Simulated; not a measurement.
# NaTi2: a trial structure relaxed, part 3 of 3

The task: take a trial cell of NaTi2 to zero force and stress.

DFT PBE, scalar-relativistic, plane waves, PAW. Earlier steps stand in the parts before.

**5. Full relaxation**

The end of the coarse run is made exact in the group found at a tolerance of 0.06 Å and reduced to its primitive cell.

Contents of input.yaml:

```yaml
crystal:
  lattice:
    - [0.0, 4.0110409317, 4.0110409317]
    - [4.0110409317, 0.0, 4.0110409317]
    - [4.0110409317, 4.0110409317, 0.0]
  atoms:
    - { symbol: Na, position: [0.0, 0.0, 0.0] }
    - { symbol: Na, position: [0.25, 0.25, 0.25] }
    - { symbol: Ti, position: [0.625, 0.625, 0.625], spin: 0.69 }
    - { symbol: Ti, position: [0.125, 0.625, 0.625], spin: 0.69 }
    - { symbol: Ti, position: [0.625, 0.625, 0.125], spin: 0.69 }
    - { symbol: Ti, position: [0.625, 0.125, 0.625], spin: 0.69 }
basis:
  ecutwfc: 420
kpoints:
  mp_grid: { grid: [8, 8, 8] }
hamiltonian:
  xc: pbe
scf:
  occupations: { method: gaussian, width: 0.1 }
output:
  forces: true
  stress: true
  eigenvalues: true
  populations: true
magnetization:
  spin_polarized: true
relax:
  adjacent_minimum: "off"
  f_tol: 0.01
  max_steps: 80
  cell: { stress_tol: 0.05 }
```

Command:

```bash
dft run input.yaml --threads 1 --pin off --max-ram 2048MiB --backend cpu --events-out ev --progress --plain --runs-dir out
```

Standard output:

```text
Warning: RAYON_NUM_THREADS=1 ignored (pool sized by the plan → 1); use --threads N
Engine: dft, aarch64-unknown-linux-gnu
Pseudopotentials: kind: paw
Pseudopotential: Na, paw, valence charge 9, recommended cutoff 420 eV (normal), Na.paw
Pseudopotential: Ti, paw, valence charge 12, recommended cutoff 420 eV (normal), Ti.paw
Functional definition: PBE
  parameter kappa = 0.804
  parameter beta = 0.06672455060314922
  exchange = pbe_x(kappa = kappa, mu = beta*pi^2/3)
  correlation = pbe_c(beta = beta)
Crystal: 6 atoms, lattice volume = 129.063 Å³
Basis set: ecut = 420 eV, 2565 PW (Γ), exchange–correlation on 80×80×80 points (8 copies of the dense FFT grid, shifted against one another)
Bands: 42, of which v1, the nominal top of the filled ones, is band 33 counted from 1 (32 counted from 0)
Symmetry: 48 space group operations
Space group: Fd-3m (ITA 227), of the structure as read, at distance tolerance 5.1e-5 Å
Magnetic group: BNS 227.128 (UNI 1630), of the structure as read, at distance tolerance 5.1e-5 Å
k-points: 29 of 512
Non-local potential: Na, projectors of the file, l = 0: 3, l = 1: 2, l = 2: 1
Non-local potential: Ti, projectors of the file, l = 0: 3, l = 1: 2, l = 2: 3, l = 3: 1
PAW form: soft (Blöchl's): semilocal exchange-correlation on the pseudo side does not see the compensation charge
PAW one-centre angular grid: Na, 110 points (default); XC on 64 Gauss nodes
PAW one-centre angular grid: Ti, 590 points (default); XC on 64 Gauss nodes
Initial density: superposition of atomic densities (chi_scale 0.1, normalization cell, long waves kept (reshape's long-wave potential 0.00 eV rms))
Starting moments: Σ|m| = 2.76 μB on 4 of 6 sites
Initial wavefunctions: pseudopotential atomic-orbital guess
Functional: x = pbe(κ = 0.804, μ = 0.2195149727645171), c = pbe(β = 0.06672455060314922)
SCF iter   1: F=—  HF=-12967.610769 eV  |F-HF|=—  |Δ(HF+E_count)|=         —  Δρ=2.66e-2 (↑2.66e-2 ↓1.80e-2)  dr2=2.88e0  dr2_m=7.47e-2  M=2.752 μB ∫|m|=2.752 μB  β_m=0.30  ethr=3.10e-3  ⟨swp⟩=4.9  Hψ=9353  notcnv=0
Mixer restart at iter 1: flushing history
preconditioner: auto → Kerker (q_TF=auto, 2.440 Å⁻¹)  [metal: Δε(μ)=0.008 eV  Ē_g=2.555 eV  σ=0.100 eV  W_gap=0.05  n_scr=26 (ndim 8)  ℏωp=13.9 eV  f_vac=0.000  D(μ)=8.67/eV (n_scr^D=88)]
spin=Collinear: Kerker preconditioning applied to the charge; magnetization (m = ρ↑ − ρ↓) channel mixes plain (no charge-response kernel on spin).
SCF iter   2: F=—  HF=-12966.888944 eV  |F-HF|=—  |Δ(HF+E_count)|=   7.22e-1  Δρ=1.61e-2 (↑1.61e-2 ↓1.24e-2)  dr2=1.36e0  dr2_m=3.52e-2  M=2.836 μB ∫|m|=2.836 μB  β_m=0.54  ethr=3.10e-3  ⟨swp⟩=2.1  Hψ=3391  notcnv=0  defer=128
SCF iter   3: F=—  HF=-12966.873658 eV  |F-HF|=—  |Δ(HF+E_count)|=   1.53e-2  Δρ=5.35e-3 (↑5.35e-3 ↓4.15e-3)  dr2=2.55e-1  dr2_m=6.37e-3  M=3.016 μB ∫|m|=3.017 μB  β_m=0.77  ethr=2.07e-3  ⟨swp⟩=2.3  Hψ=3372  notcnv=0  defer=128
SCF iter   4: F=—  HF=-12966.938918 eV  |F-HF|=—  |Δ(HF+E_count)|=         —  Δρ=3.40e-3 (↑3.40e-3 ↓2.68e-3)  dr2=1.79e-2  dr2_m=9.56e-3  M=3.423 μB ∫|m|=3.424 μB  β_m=0.77  ethr=3.86e-4  ⟨swp⟩=2.2  Hψ=3824  notcnv=0  defer=129
Mixer restart at iter 4: flushing history
SCF iter   5: F=—  HF=-12966.939272 eV  |F-HF|=—  |Δ(HF+E_count)|=   3.54e-4  Δρ=1.44e-3 (↑1.41e-3 ↓1.44e-3)  dr2=4.73e-3  dr2_m=1.90e-3  M=3.505 μB ∫|m|=3.506 μB  β_m=0.88  ethr=2.71e-5  ⟨swp⟩=2.0  Hψ=2748  notcnv=0  defer=129
SCF iter   6: F=—  HF=-12966.940066 eV  |F-HF|=—  |Δ(HF+E_count)|=   7.93e-4  Δρ=3.53e-4 (↑3.53e-4 ↓2.08e-4)  dr2=6.03e-4  dr2_m=2.25e-5  M=3.579 μB ∫|m|=3.580 μB  β_m=0.87  ethr=7.16e-6  ⟨swp⟩=3.0  Hψ=4483  notcnv=0  defer=129
SCF iter   7: F=—  HF=-12966.939915 eV  |F-HF|=—  |Δ(HF+E_count)|=   1.51e-4  Δρ=1.56e-4 (↑1.56e-4 ↓1.09e-4)  dr2=1.07e-4  dr2_m=5.16e-6  M=3.584 μB ∫|m|=3.586 μB  β_m=0.93  ethr=9.14e-7  ⟨swp⟩=2.3  Hψ=3777  notcnv=0  defer=129
SCF iter   8: F=—  HF=-12966.939891 eV  |F-HF|=—  |Δ(HF+E_count)|=   2.40e-5  Δρ=4.29e-5 (↑2.84e-5 ↓4.29e-5)  dr2=1.26e-5  dr2_m=2.21e-7  M=3.583 μB ∫|m|=3.585 μB  β_m=0.97  ethr=1.62e-7  ⟨swp⟩=3.0  Hψ=4261  notcnv=0  defer=129
SCF iter   9: F=—  HF=-12966.939891 eV  |F-HF|=—  |Δ(HF+E_count)|=   3.78e-7  Δρ=3.56e-5 (↑3.56e-5 ↓1.33e-5)  dr2=1.94e-6  dr2_m=4.08e-7  M=3.581 μB ∫|m|=3.582 μB  β_m=0.92  ethr=1.90e-8  ⟨swp⟩=2.0  Hψ=2999  notcnv=0  defer=129
SCF iter  10: F=—  HF=-12966.939892 eV  |F-HF|=—  |Δ(HF+E_count)|=   2.92e-7  Δρ=1.24e-5 (↑1.24e-5 ↓6.24e-6)  dr2=2.84e-7  dr2_m=5.85e-8  M=3.580 μB ∫|m|=3.582 μB  β_m=0.96  ethr=2.94e-9  ⟨swp⟩=2.0  Hψ=4132  notcnv=0  defer=129
SCF iter  11: F=—  HF=-12966.939892 eV  |F-HF|=—  |Δ(HF+E_count)|=   4.42e-8  Δρ=1.55e-6 (↑1.40e-6 ↓1.55e-6)  dr2=4.12e-9  dr2_m=1.68e-9  M=3.579 μB ∫|m|=3.581 μB  β_m=0.98  ethr=4.30e-10  ⟨swp⟩=2.7  Hψ=4205  notcnv=0  defer=129
SCF iter  12: F=-12966.939892 eV  HF=-12966.939892 eV  |F-HF|=1.46e-11  |Δ(HF+E_count)|=   6.73e-9  Δρ=4.39e-7 (↑4.39e-7 ↓3.42e-7)  dr2=3.56e-10  dr2_m=8.01e-11  M=3.579 μB ∫|m|=3.581 μB  ethr=6.25e-12  ⟨swp⟩=6.1  Hψ=8633  notcnv=0
SCF 1 converged in 12 iterations: F = -12966.939892 eV  dr2 = 3.56e-10
relax step   1: F+E_penalty+E_count = -12966.93989168 eV  Δ(F+E_penalty+E_count) = +0.000e0 eV  max|allowed force component| = 4.457e-19 eV/Å  Δτ_max = 0.0000 Å  P = +1.013 GPa  Ω = 129.063 Å³  (12 SCF iters, dr2 threshold 1.00e-7 eV, accepted)
Crystal: 6 atoms, lattice volume = 131.895 Å³
Basis set: ecut = 420 eV, 2637 PW (Γ), exchange–correlation on 80×80×80 points (8 copies of the dense FFT grid, shifted against one another)
Initial density: handed on by an earlier stage of this run
Starting moments: Σ|m| = 2.76 μB on 4 of 6 sites; this step starts from the density that it was given
Initial wavefunctions: those handed on with the density
iter 1 solved again at ethr=2.72e-6 eV; its pass at ethr=3.10e-3 eV (dr2=1.80e-3 eV) is discarded
SCF iter   1: F=—  HF=-12966.945095 eV  |F-HF|=—  |Δ(HF+E_count)|=         —  Δρ=1.32e-3 (↑1.32e-3 ↓7.31e-4)  dr2=1.83e-3  dr2_m=1.06e-3  M=3.691 μB ∫|m|=3.693 μB  β_m=0.65  ethr=2.72e-6  ⟨swp⟩=2.0  Hψ=11523  notcnv=0
preconditioner: auto → Kerker (q_TF=auto, 1.763 Å⁻¹)  [metal: Δε(μ)=0.008 eV  Ē_g=2.209 eV  σ=0.100 eV  W_gap=0.05  n_scr=14 (ndim 8)  ℏωp=13.7 eV  f_vac=0.000  D(μ)=8.49/eV (n_scr^D=88)]
spin=Collinear: Kerker preconditioning applied to the charge; magnetization (m = ρ↑ − ρ↓) channel mixes plain (no charge-response kernel on spin).
SCF iter   2: F=—  HF=-12966.945331 eV  |F-HF|=—  |Δ(HF+E_count)|=   2.36e-4  Δρ=5.28e-4 (↑2.52e-4 ↓5.28e-4)  dr2=5.96e-4  dr2_m=1.39e-4  M=3.698 μB ∫|m|=3.699 μB  β_m=0.56  ethr=2.72e-6  ⟨swp⟩=2.9  Hψ=4566  notcnv=0
SCF iter   3: F=—  HF=-12966.947330 eV  |F-HF|=—  |Δ(HF+E_count)|=   2.00e-3  Δρ=2.83e-4 (↑1.66e-4 ↓2.83e-4)  dr2=2.05e-4  dr2_m=5.30e-5  M=3.702 μB ∫|m|=3.704 μB  β_m=0.78  ethr=9.03e-7  ⟨swp⟩=2.0  Hψ=2919  notcnv=0
SCF iter   4: F=—  HF=-12966.948221 eV  |F-HF|=—  |Δ(HF+E_count)|=   8.91e-4  Δρ=6.83e-5 (↑6.83e-5 ↓6.47e-5)  dr2=2.83e-5  dr2_m=2.31e-6  M=3.707 μB ∫|m|=3.708 μB  β_m=0.89  ethr=3.10e-7  ⟨swp⟩=2.0  Hψ=3006  notcnv=0
SCF iter   5: F=—  HF=-12966.948227 eV  |F-HF|=—  |Δ(HF+E_count)|=   6.22e-6  Δρ=3.05e-5 (↑3.05e-5 ↓1.39e-5)  dr2=1.88e-6  dr2_m=2.90e-7  M=3.708 μB ∫|m|=3.710 μB  β_m=0.94  ethr=4.29e-8  ⟨swp⟩=2.9  Hψ=4507  notcnv=0
SCF iter   6: F=—  HF=-12966.948233 eV  |F-HF|=—  |Δ(HF+E_count)|=   6.27e-6  Δρ=1.20e-5 (↑1.20e-5 ↓6.11e-6)  dr2=1.67e-7  dr2_m=7.98e-8  M=3.709 μB ∫|m|=3.711 μB  β_m=0.97  ethr=2.84e-9  ⟨swp⟩=2.1  Hψ=4022  notcnv=0
SCF iter   7: F=-12966.948234 eV  HF=-12966.948234 eV  |F-HF|=3.52e-8  |Δ(HF+E_count)|=   4.67e-7  Δρ=4.21e-6 (↑4.21e-6 ↓2.27e-6)  dr2=4.15e-8  dr2_m=6.45e-9  M=3.710 μB ∫|m|=3.712 μB  ethr=2.54e-10  ⟨swp⟩=2.5  Hψ=8942  notcnv=0
SCF 2 converged in 7 iterations: F = -12966.948234 eV  dr2 = 4.15e-8
relax step   2: F+E_penalty+E_count = -12966.94823364 eV  Δ(F+E_penalty+E_count) = -8.342e-3 eV  max|allowed force component| = 1.650e-18 eV/Å  Δτ_max = 0.0000 Å  P = -0.031 GPa  Ω = 131.895 Å³  energy of the carried Pulay correction = -1.565e-4 eV  (7 SCF iters, dr2 threshold 6.00e-7 eV, accepted)
Initial wavefunctions: pseudopotential atomic-orbital guess (no wavefunctions were taken with the density)
iter 1 solved again at ethr=4.13e-8 eV; its pass at ethr=3.10e-3 eV (dr2=2.73e-5 eV) is discarded
SCF iter   1: F=—  HF=-12966.947158 eV  |F-HF|=—  |Δ(HF+E_count)|=         —  Δρ=1.77e-4 (↑1.77e-4 ↓1.72e-4)  dr2=3.58e-6  dr2_m=1.03e-7  M=3.711 μB ∫|m|=3.713 μB  β_m=0.65  ethr=4.13e-8  ⟨swp⟩=3.4  Hψ=16831  notcnv=0
preconditioner: auto → Kerker (q_TF=auto, 1.764 Å⁻¹)  [metal: Δε(μ)=0.008 eV  Ē_g=2.230 eV  σ=0.100 eV  W_gap=0.04  n_scr=14 (ndim 8)  ℏωp=13.7 eV  f_vac=0.000  D(μ)=8.66/eV (n_scr^D=88)]
spin=Collinear: Kerker preconditioning applied to the charge; magnetization (m = ρ↑ − ρ↓) channel mixes plain (no charge-response kernel on spin).
SCF iter   2: F=—  HF=-12966.948215 eV  |F-HF|=—  |Δ(HF+E_count)|=   1.06e-3  Δρ=6.26e-5 (↑6.26e-5 ↓6.10e-5)  dr2=4.35e-7  dr2_m=6.30e-9  M=3.711 μB ∫|m|=3.712 μB  β_m=0.64  ethr=5.42e-9  ⟨swp⟩=2.0  Hψ=3292  notcnv=0
SCF iter   3: F=—  HF=-12966.948366 eV  |F-HF|=—  |Δ(HF+E_count)|=   1.51e-4  Δρ=4.72e-6 (↑4.72e-6 ↓4.41e-6)  dr2=1.12e-8  dr2_m=7.23e-10  M=3.711 μB ∫|m|=3.712 μB  β_m=0.67  ethr=6.60e-10  ⟨swp⟩=2.0  Hψ=3346  notcnv=0
SCF iter   4: F=—  HF=-12966.948367 eV  |F-HF|=—  |Δ(HF+E_count)|=   7.42e-7  Δρ=7.61e-7 (↑7.15e-7 ↓7.61e-7)  dr2=2.99e-9  dr2_m=1.42e-10  M=3.711 μB ∫|m|=3.712 μB  β_m=0.75  ethr=1.69e-11  ⟨swp⟩=2.1  Hψ=4157  notcnv=0
SCF iter   5: F=—  HF=-12966.948367 eV  |F-HF|=—  |Δ(HF+E_count)|=   5.65e-7  Δρ=3.44e-7 (↑3.44e-7 ↓2.81e-7)  dr2=2.77e-10  dr2_m=3.04e-11  M=3.711 μB ∫|m|=3.712 μB  β_m=0.80  ethr=4.53e-12  ⟨swp⟩=2.4  Hψ=4221  notcnv=0
SCF iter   6: F=—  HF=-12966.948367 eV  |F-HF|=—  |Δ(HF+E_count)|=  7.49e-10  Δρ=1.55e-7 (↑1.55e-7 ↓1.22e-7)  dr2=6.41e-11  dr2_m=7.74e-12  M=3.711 μB ∫|m|=3.712 μB  β_m=0.90  ethr=1.00e-12  ⟨swp⟩=2.0  Hψ=2799  notcnv=0
SCF iter   7: F=—  HF=-12966.948367 eV  |F-HF|=—  |Δ(HF+E_count)|=  1.67e-10  Δρ=2.88e-8 (↑2.88e-8 ↓2.49e-8)  dr2=1.67e-12  dr2_m=3.08e-13  M=3.711 μB ∫|m|=3.712 μB  β_m=0.95  ethr=1.00e-12  ⟨swp⟩=1.5  Hψ=2573  notcnv=0
SCF iter   8: F=-12966.948367 eV  HF=-12966.948367 eV  |F-HF|=0.00e0  |Δ(HF+E_count)|=  3.64e-12  Δρ=1.11e-8 (↑1.05e-8 ↓1.11e-8)  dr2=2.17e-13  dr2_m=2.14e-14  M=3.711 μB ∫|m|=3.712 μB  ethr=1.00e-12  ⟨swp⟩=2.0  Hψ=6752  notcnv=0
SCF 3 converged in 8 iterations: F = -12966.948367 eV  dr2 = 2.17e-13
relax step   3: F+E_penalty+E_count = -12966.94836732 eV  Δ(F+E_penalty+E_count) = -1.337e-4 eV  max|allowed force component| = 1.638e-18 eV/Å  Δτ_max = 0.0000 Å  P = -0.032 GPa  Ω = 131.895 Å³  stress off target by 3.21e-2 GPa  SCF on the basis re-selected at this cell (its energy is not comparable with the rows above)  (8 SCF iters)
basis re-selected at this cell: Δ(F+E_penalty+E_count) = -1.337e-4 eV, ΔP = -0.001 GPa vs the last step (what re-selecting the basis moved, of the pressure what is left beyond the Pulay correction that the steps carried, after the strain that the cell walked since its last selection, with what the two solves' SCF thresholds leave and, on support functions, any second-order correction that the steps lacked; it is no measure of the basis error at this ecutwfc). This SCF's stress stands 3.21e-2 GPa from its target on what of the cell is left free (relax.cell.stress_tol is 5.00e-2 GPa) and its largest allowed force component is 1.64e-18 eV/Å (relax.f_tol is 1.00e-2 eV/Å): within both
SCF converged after 8 iterations
Magnetization: 3.7107 μB (34.8554 up, 31.1446 down)
Absolute magnetization: 3.7126 μB (∫|ρ↑−ρ↓|, with the PAW one-centre terms)
Spin contamination: 0.0352 ħ² per cell (⟨S²⟩ above its minimum at these occupations)
Per-site moments (μB) at R_I (Å): [(0.016751450159067406, 1.3818458047143498), (0.016751450159067385, 1.3818458047143498), (0.7069047432918214, 1.1784420618323768), (0.7069047432918215, 1.1784420618323768), (0.7069047432918218, 1.1784420618323768), (0.7069047432918216, 1.1784420618323768)]
Free energy (F): -12966.948367 eV
Harris-Foulkes:  -12966.948367 eV  (|F-HF|=0.00e0)
Internal energy: -12966.905089 eV  (E = F + TS)
E sigma→0 (E₀):  -12966.926728 eV
Entropy (-TS):   -0.043279 eV (-7.213 meV/atom)
Fermi energy:    7.856292 eV
--- Per-component energies (eV) ---
  E_band       = -1231.607709
  E_kinetic    = 1327.305672
  E_local      = -6661.284417  (includes V_loc(G=0)·N_el)
  E_nonlocal   = 270.866162
  E_hartree    = 2589.908107
  E_xc         = -462.951322
  E_vxc        = -581.357754  (∫ρ·V_xc dr)
  E_paw        = -4719.253035  (= ΣΔE_a)
  E_vpaw       = -766.953949  (= ΣTr[D̂ρ^β])
  E_aug_tail   = 0.000358  (compensation charges beyond the density's cutoff)
  E_ewald      = -5311.496614
  E_smearing   = -0.043279  (= −TS)
  E_closure    = 0.000000  (closes the sum)
  Σ components = -12966.948367   (vs F -12966.948367, Δ=0.00e0)
--- Forces (eV/Å), atoms counted from 1 ---
  atom   1  Na    -0.00000000    -0.00000000    -0.00000000
  atom   2  Na     0.00000000     0.00000000     0.00000000
  atom   3  Ti     0.00000000    -0.00000000    -0.00000000
  atom   4  Ti     0.00000000     0.00000000     0.00000000
  atom   5  Ti     0.00000000    -0.00000000     0.00000000
  atom   6  Ti     0.00000000    -0.00000000    -0.00000000
  max |Σ_I F_I| component: 1.45e-19 eV/Å
--- Stress (GPa, compression-positive) ---
       -0.032106      -0.000000      -0.000000
       -0.000000      -0.032106      -0.000000
       -0.000000      -0.000000      -0.032106
  P = ⅓ Tr σ = -0.0321 GPa (-0.321 kbar)
--- Band table (eV; the first three rows and the last of 58) ---
  k-point 0 ↑: bands = ["-49.2375", "-49.1382", "-49.1382", "-49.1382", "-43.3332", "-43.3298", "-25.7378", "-25.6499", "-25.6499", "-25.6499", "-25.6055", "-25.6055", "-25.3801", "-25.3801", "-25.3801", "-25.0949", "-25.0949", "-25.0949", "-15.2784", "-15.2784", "-15.2784", "-15.2563", "-15.2563", "-15.2563", "2.6742", "5.5191", "6.2908", "6.2908", "6.2908", "6.8447", "6.8447", "6.8447", "7.2132", "7.2132", "9.3685", "9.4260", "9.4260", "9.4260", "9.7003", "9.7003", "9.7003", "9.9227"]
  k-point 1 ↑: bands = ["-49.2347", "-49.1410", "-49.1382", "-49.1382", "-43.3331", "-43.3299", "-25.7227", "-25.6449", "-25.6437", "-25.6437", "-25.6016", "-25.6016", "-25.3880", "-25.3880", "-25.3801", "-25.1165", "-25.0974", "-25.0974", "-15.2787", "-15.2787", "-15.2782", "-15.2566", "-15.2560", "-15.2560", "2.7936", "5.5802", "6.2790", "6.3380", "6.3380", "6.7749", "6.9135", "6.9135", "7.2431", "7.2431", "9.0168", "9.0792", "9.1092", "9.1092", "9.6069", "9.6069", "9.6912", "9.8905"]
  k-point 2 ↑: bands = ["-49.2272", "-49.1487", "-49.1382", "-49.1382", "-43.3328", "-43.3301", "-25.6936", "-25.6328", "-25.6328", "-25.6178", "-25.5843", "-25.5843", "-25.4114", "-25.4114", "-25.3800", "-25.1763", "-25.1035", "-25.1035", "-15.2794", "-15.2794", "-15.2779", "-15.2572", "-15.2552", "-15.2552", "3.1379", "5.6722", "6.2381", "6.4582", "6.4582", "6.6152", "7.1028", "7.1028", "7.3478", "7.3478", "8.3748", "8.5104", "8.6448", "8.6448", "9.2378", "9.2378", "9.6693", "9.8625"]
  k-point 28 ↓: bands = ["-48.5634", "-48.5634", "-48.5139", "-48.5139", "-43.3283", "-43.3283", "-24.9582", "-24.9582", "-24.9522", "-24.9522", "-24.8567", "-24.8567", "-24.8310", "-24.8310", "-24.7597", "-24.7597", "-24.5508", "-24.5508", "-15.2812", "-15.2812", "-15.2656", "-15.2656", "-15.2502", "-15.2502", "5.6242", "5.6242", "6.2188", "6.2188", "7.7013", "7.7013", "7.7119", "7.7119", "8.1402", "8.1402", "8.3993", "8.3993", "8.7849", "8.7849", "9.2888", "9.2888", "9.7655", "9.7655"]
--- Relaxed structure (2 steps of the walk, 2 accepted, 1 SCFs on fresh bases) ---
  F+E_penalty+E_count = -12966.94836732 eV   max|allowed force component| = 1.638e-18 eV/Å   (the final SCF, on the basis selected at the relaxed cell)
  cell:  # Å, volume = 131.8948 Å³
    - [-7.961518801399358e-36, 4.040166657731543, 4.040166657731543]
    - [4.040166657731543, -3.8215290246716924e-35, 4.040166657731543]
    - [4.040166657731543, 4.040166657731543, -4.617680904811628e-35]
  atoms:
    - { symbol: Na, position: [3.5899248711306012e-34, -3.322337298012542e-34, -1.799338867835923e-34] }
    - { symbol: Na, position: [0.24999999999999997, 0.24999999999999997, 0.24999999999999997] }
    - { symbol: Ti, position: [0.6249999999999999, 0.6249999999999999, 0.6249999999999999] }
    - { symbol: Ti, position: [0.1250000000000001, 0.6249999999999999, 0.6249999999999999] }
    - { symbol: Ti, position: [0.6249999999999999, 0.6249999999999999, 0.1250000000000001] }
    - { symbol: Ti, position: [0.6249999999999999, 0.1250000000000001, 0.6249999999999999] }
--- Löwdin populations: 6 sites ---
  site symbol       q [e]    m [muB]
     0     Na      8.7886    -0.0118
     1     Na      8.7886    -0.0118
     2     Ti     11.9658     0.9002
     3     Ti     11.9658     0.9002
     4     Ti     11.9658     0.9002
     5     Ti     11.9658     0.9002
  spilling = 0.008478 (of n_electrons = 66.000000)
```

Run time: 89 s. Hardware: 1 thread of Arm Neoverse V1, shared host; peak memory 0.56 GiB.

Step by step:

| step | energy from step 1 (eV/cell) | largest force component (eV/Å) | pressure (GPa) | volume (Å³) |
| --- | --- | --- | --- | --- |
| 1 | 0.0000 | 0.0000 | 1.01 | 129.06 |
| 2 | -0.0083 | 0.0000 | -0.03 | 131.89 |
| 3 | -0.0085 | 0.0000 | -0.03 | 131.89 |

Step 1 is the start. Step 3 repeats the geometry before it on a plane-wave basis chosen anew for that cell, so its energy need not be comparable with the rows above.

Lengths and angles in the start's conventional setting:

|  | before | after | change |
| --- | --- | --- | --- |
| a (Å) | 8.022 | 8.080 | +0.7 % |
| b (Å) | 8.022 | 8.080 | +0.7 % |
| c (Å) | 8.022 | 8.080 | +0.7 % |
| volume (Å³/atom) | 21.51 | 21.98 | +2.2 % |
| shortest distance (Å) | 2.836 | 2.857 | +0.7 % |
| space group (0.01 Å) | Fd-3m | Fd-3m | same |

Forces and stress were held to the start's 48 operations: a distortion of lower symmetry was not tested.

By site:

| atom | moment in the atom's sphere (μB) | Löwdin electrons |
| --- | --- | --- |
| Na1 | 0.02 | 8.79 |
| Na2 | 0.02 | 8.79 |
| Ti3 | 0.71 | 11.97 |
| Ti4 | 0.71 | 11.97 |
| Ti5 | 0.71 | 11.97 |
| Ti6 | 0.71 | 11.97 |

The Löwdin counts miss 0.56 of the 66 electrons, which the atomic orbitals do not span, so they are no charges.

**6. Summary of results**

What follows sums up all 3 parts. Changes of volume or cell count from the first structure of part 1.

```
                              quantity                                                                      value
symmetry at the end (tolerance 0.05 Å)                                                space group Fd-3m (No. 227)
                     conventional cell  a = 8.080 Å, b = 8.080 Å, c = 8.080 Å, α = 90.00°, β = 90.00°, γ = 90.00°
                                volume                                                              21.98 Å³/atom
              energy over the elements                                                              +0.76 eV/atom
                       gap on the mesh                                                               none (metal)
                          total moment                                                               3.71 μB/cell
```

**Reading.** The space group Fd-3m (No. 227) is kept, and the volume per atom grows by 36.4 % from the first guess. The formation energy is positive, so the separate elements lie lower. No finished test with a distortion of lower symmetry is shown, so the end may be a saddle point. Other magnetic orders were not searched.
